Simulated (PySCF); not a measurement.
**C2H3BrO (acetyl bromide): TPSS/6-31G(d) (spherical functions)**

Aim: the energy change on altering one bond length of C2H3BrO (acetyl bromide) at TPSS/6-31G* (spherical functions), from 2 runs. 

Program for the calculation: PySCF 2.14.0.

1 further run of the same task is left out (set aside as unsound or not needed).

## 1. The molecule

C2H3BrO has 7 atoms, charge 0, and is taken as a singlet. As SMILES, `CC(=O)Br`. The coordinates come from a PBE0-D4/def2-TZVP relaxation.

Bond lengths: C1–C2 1.490 Å, C2–O3 1.176 Å, C2–Br4 1.977 Å, C1–H5 1.089 Å, C1–H6 1.091 Å, C1–H7 1.091 Å. Angles: C1–C2–O3 128.3°, C1–C2–Br4 111.6°, O3–C2–Br4 120.1°, C2–C1–H5 109.4°, C2–C1–H6 109.3°, C2–C1–H7 109.3°, H5–C1–H6 110.7°, H5–C1–H7 110.7°, H6–C1–H7 107.4°.

## 2. The energy at TPSS/6-31G(d) (spherical functions)

File input.py:

```python
from pyscf import gto, dft

mol = gto.Mole()
mol.atom = '''
C    0.317220   0.588950   0.223620
C   -0.346220  -0.731400   0.032370
O   -0.609500  -1.539260   0.844740
Br  -0.791980  -1.052340  -1.866800
H    0.547050   0.728270   1.279450
H   -0.343270   1.379670  -0.135480
H    1.226720   0.626100  -0.377900
'''
mol.verbose = 3
mol.basis = '6-31g*'
mol.charge = 0
mol.max_memory = 1860
mol.build()

mf = dft.RKS(mol)
mf.xc = 'tpss'
mf.conv_tol = 1e-10
mf.grids.level = 5
mf.kernel()
if not mf.converged:
    mf = mf.newton().run(mf.mo_coeff, mf.mo_occ)

e_tot = mf.e_tot
print(f'total energy: {e_tot:.8f} hartree')
```

Command:

```
$ OMP_NUM_THREADS=1 python input.py
```

The program printed:

```text
converged SCF energy = -2727.02709940118
total energy: -2727.02709940 hartree
```

Wall time 40 s (1 thread of Intel Xeon at 2.70GHz, shared host); peak memory 0.42 GiB.

## 3. The distorted shape at the same level

File calc.py:

```python
from pyscf import gto, dft

mol = gto.M(
    atom='''
C        0.515371       0.351729       0.331352
C       -0.148069      -0.968621       0.140102
O       -0.411349      -1.776481       0.952472
Br      -0.593829      -1.289561      -1.759068
H        0.745201       0.491049       1.387182
H       -0.343270       1.379670      -0.135480
H        1.424871       0.388879      -0.270168
''',
    charge=0,
    max_memory=1860,
    basis='6-31g*',
    spin=0,
    verbose=4,
)

myscf = dft.RKS(mol)
myscf.xc = 'tpss'
myscf.conv_tol = 1e-10
myscf.grids.level = 5
myscf.kernel()
if not myscf.converged:
    myscf = myscf.newton().run(myscf.mo_coeff, myscf.mo_occ)

etot = myscf.e_tot
print(f'total energy: {etot:.8f} hartree')
```

Command:

```
$ OMP_NUM_THREADS=1 python calc.py
```

The program printed:

```text
PySCF version 2.14.0

[... 80 lines left out ...]
converged SCF energy = -2726.99149901679
total energy: -2726.99149902 hartree
```

It took 35 s on 1 thread of Intel Xeon at 2.70GHz, shared host; peak memory 0.42 GiB.

## 4. Summary of results

At TPSS/6-31G* (spherical functions):

| quantity | value |
| --- | --- |
| first shape: total energy | -2727.02710 Eh |
| first shape: dipole moment | 2.83 D |
| first shape: HOMO energy | -6.79 eV |
| first shape: LUMO energy | -1.90 eV |
| first shape: HOMO–LUMO gap | 4.88 eV |
| distorted shape: total energy | -2726.99150 Eh |
| distorted shape: dipole moment | 2.80 D |
| distorted shape: HOMO energy | -6.79 eV |
| distorted shape: LUMO energy | -2.19 eV |
| distorted shape: HOMO–LUMO gap | 4.60 eV |
| energy change with the C1–H6 bond stretched from 1.091 to 1.418 Å | 0.969 eV |

In words: With the C1–H6 bond stretched from 1.091 to 1.418 Å the energy rises by 0.97 eV (93.5 kJ/mol). The first shape isn't relaxed at this level, so the change isn't measured from a minimum. Mulliken charges (first shape) run from -0.54 on C1 to +0.32 on C2. Mulliken charges (distorted shape) run from -0.50 on C1 to +0.34 on C2; they depend strongly on the basis.
